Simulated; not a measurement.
# GaC₂+ (triplet): trial inputs and their diagnosis

3 inputs are run for GaC₂+ (triplet) as typed; the log has to tell whether the result can be used and what must change.

Method: the settings change from run to run; program: unnamed code, Gaussian basis.

27 further runs of the same task are left out: 2 for a known fault of the program, 7 that didn't finish, 18 set aside as unsound or not needed.

### Step 1. What is computed

The geometry is a PBE0/def2-TZVP stationary point (not a proven minimum) of the parent state, kept for this charge and spin. No spin-orbit coupling is included. 

3 atoms, charge 1, spin multiplicity 3.

Atoms are counted from 1 here; the program's logs count them from 0.

Bond lengths: C1–C3 1.237 Å, Ga2–C3 1.967 Å. Angles: C1–C3–Ga2 180.0°.

### Step 2. Input 1

in.yaml reads:

```yaml
crystal:
  periodic: [false, false, false]
  atoms:
    - {symbol: C, position_ang: [0.000000, 0.000000, 1.480033]}
    - {symbol: Ga, position_ang: [0.000000, 0.000000, -1.723467]}
    - {symbol: C, position_ang: [0.000000, 0.000000, 0.243433]}
basis:
  gaussian: {orbitals: STO-3G}
total_charge: 1
magnetization: {spin_polarized: false, initial_magnetization: 2}
correlation: {method: ccsdtqp, electrons: outside_noble_gas}
output: {forces: true}
```

The run is started by

```console
$ dft run in.yaml --threads 1 --pin off --events-out ev --progress --plain --max-ram 2393MiB
```

Standard output:

```text
Error: YAML parse error: error: line 11 column 23: unknown variant `ccsdtqp`, expected one of mp2, rpa, ccsd, ccsd_t, bccd, bccd_t, ccsdt, ccsdt_q, ccsdt_q_b, ccsdtq, fci, sc_nevpt2, fic_nevpt4_sd, fic_mrcisd_q, fic_mrcisd_q_relaxed
  --> <input>:11:23
   |
 9 | total_charge: 1
10 | magnetization: {spin_polarized: false, initial_magnetization: 2}
11 | correlation: {method: ccsdtqp, electrons: outside_noble_gas}
   |                       ^ unknown variant `ccsdtqp`, expected one of mp2, rpa, ccsd, ccsd_t, bccd, bccd_t, ccsdt, ccsdt_q, ccsdt_q_b, ccsdtq, fci, sc_nevpt2, fic_nevpt4_sd, fic_mrcisd_q, fic_mrcisd_q_relaxed
12 | output: {forces: true}
   |
```

Run time: 0.03 s. Hardware: 1 thread of Intel Xeon Platinum 8488C, shared host.

**Diagnosis.** The run was refused. The method's name isn't one that the program knows. Cure: name one from the list in the message.

### Step 3. Input 2

in.yaml reads:

```yaml
crystal:
  periodic: [false, false, false]
  atoms:
    - {symbol: C, position_ang: [0.000000, 0.000000, 1.480033]}
    - {symbol: Ga, position_ang: [0.000000, 0.000000, -1.723467]}
    - {symbol: C, position_ang: [0.000000, 0.000000, 0.243433]}
basis:
  gaussian: {orbitals: cc-pVDZ}
total_charge: 1
magnetization: {spin_polarized: true, initial_magnetization: 2}
correlation: {method: ccsdt, electrons: outside_noble_gas, diis_vectors: 12}
scf: {lower_state_search: full}
frozen_core: true
```

The command is unchanged.

Standard output:

```text
Error: YAML parse error: error: line 13 column 1: unknown field `frozen_core`, expected one of crystal, accuracy, basis, kpoints, hamiltonian, magnetization, projection, total_charge, correlation, batch, efield, external_charges, scf, relax, neb, saddle, md, ramp, phonons, dielectric, real_time, elastic, magnetic_configurations, gw, evaluate, workflow, output, checkpoint, execution
  --> <input>:13:1
   |
11 | correlation: {method: ccsdt, electrons: outside_noble_gas, diis_v…
12 | scf: {lower_state_search: full}
13 | frozen_core: true
   | ^ unknown field `frozen_core`, expected one of crystal, accuracy, basis, kpoints, hamiltonian, magnetization, projection, total_charge, correlation, batch, efield, external_charges, scf, relax, neb, saddle, md, ramp, phonons, dielectric, real_time, elastic, magnetic_configurations, gw, evaluate, workflow, output, checkpoint, execution
```

It took 0.03 s on 1 thread of Intel Xeon Platinum 8488C, shared host.

Diagnosis: The run was refused. The input holds a key that the program doesn't read here. To mend it, remove it or spell it as the reference does.

### Step 4. Input 3

in.yaml reads:

```yaml
crystal:
  periodic: [false, false, false]
  atoms:
    - {symbol: C, position_ang: [0.000000, 0.000000, 1.480033]}
    - {symbol: Ga, position_ang: [0.000000, 0.000000, -1.723467]}
    - {symbol: C, position_ang: [0.000000, 0.000000, 0.243433]}
basis:
  gaussian: {orbitals: cc-pVDZ}
total_charge: 1
magnetization: {spin_polarized: false, initial_magnetization: 3}
hamiltonian: {xc: {name: PBE}}
correlation: {method: bccd_t, electrons: outside_noble_gas}
scf: {omitted_lower_state_checks: [cluster_reference]}
output: {forces: true}
```

The command is unchanged.

Standard output:

```text
Error: a molecule whose nuclei and cores have a total charge of 43 cannot have a net charge of 1 together with 3 unpaired electrons
```

Wall time 0.03 s (1 thread of Intel Xeon Platinum 8488C, shared host).

**Diagnosis.** The run was refused. The number of unpaired electrons doesn't fit the electron count. Fix: make charge and initial_magnetization agree.

### Step 5. Summary

```csv
input,level,ended,cause,time
1,'ccsdtqp'/STO-3G,refused,the method's name isn't one that the program knows,0.03 s
2,CCSDT on UHF/cc-pVDZ,refused,the input holds a key that the program doesn't read here,0.03 s
3,BCCD(T)/cc-pVDZ,refused,the number of unpaired electrons doesn't fit the electron count,0.03 s
```

3 refused.
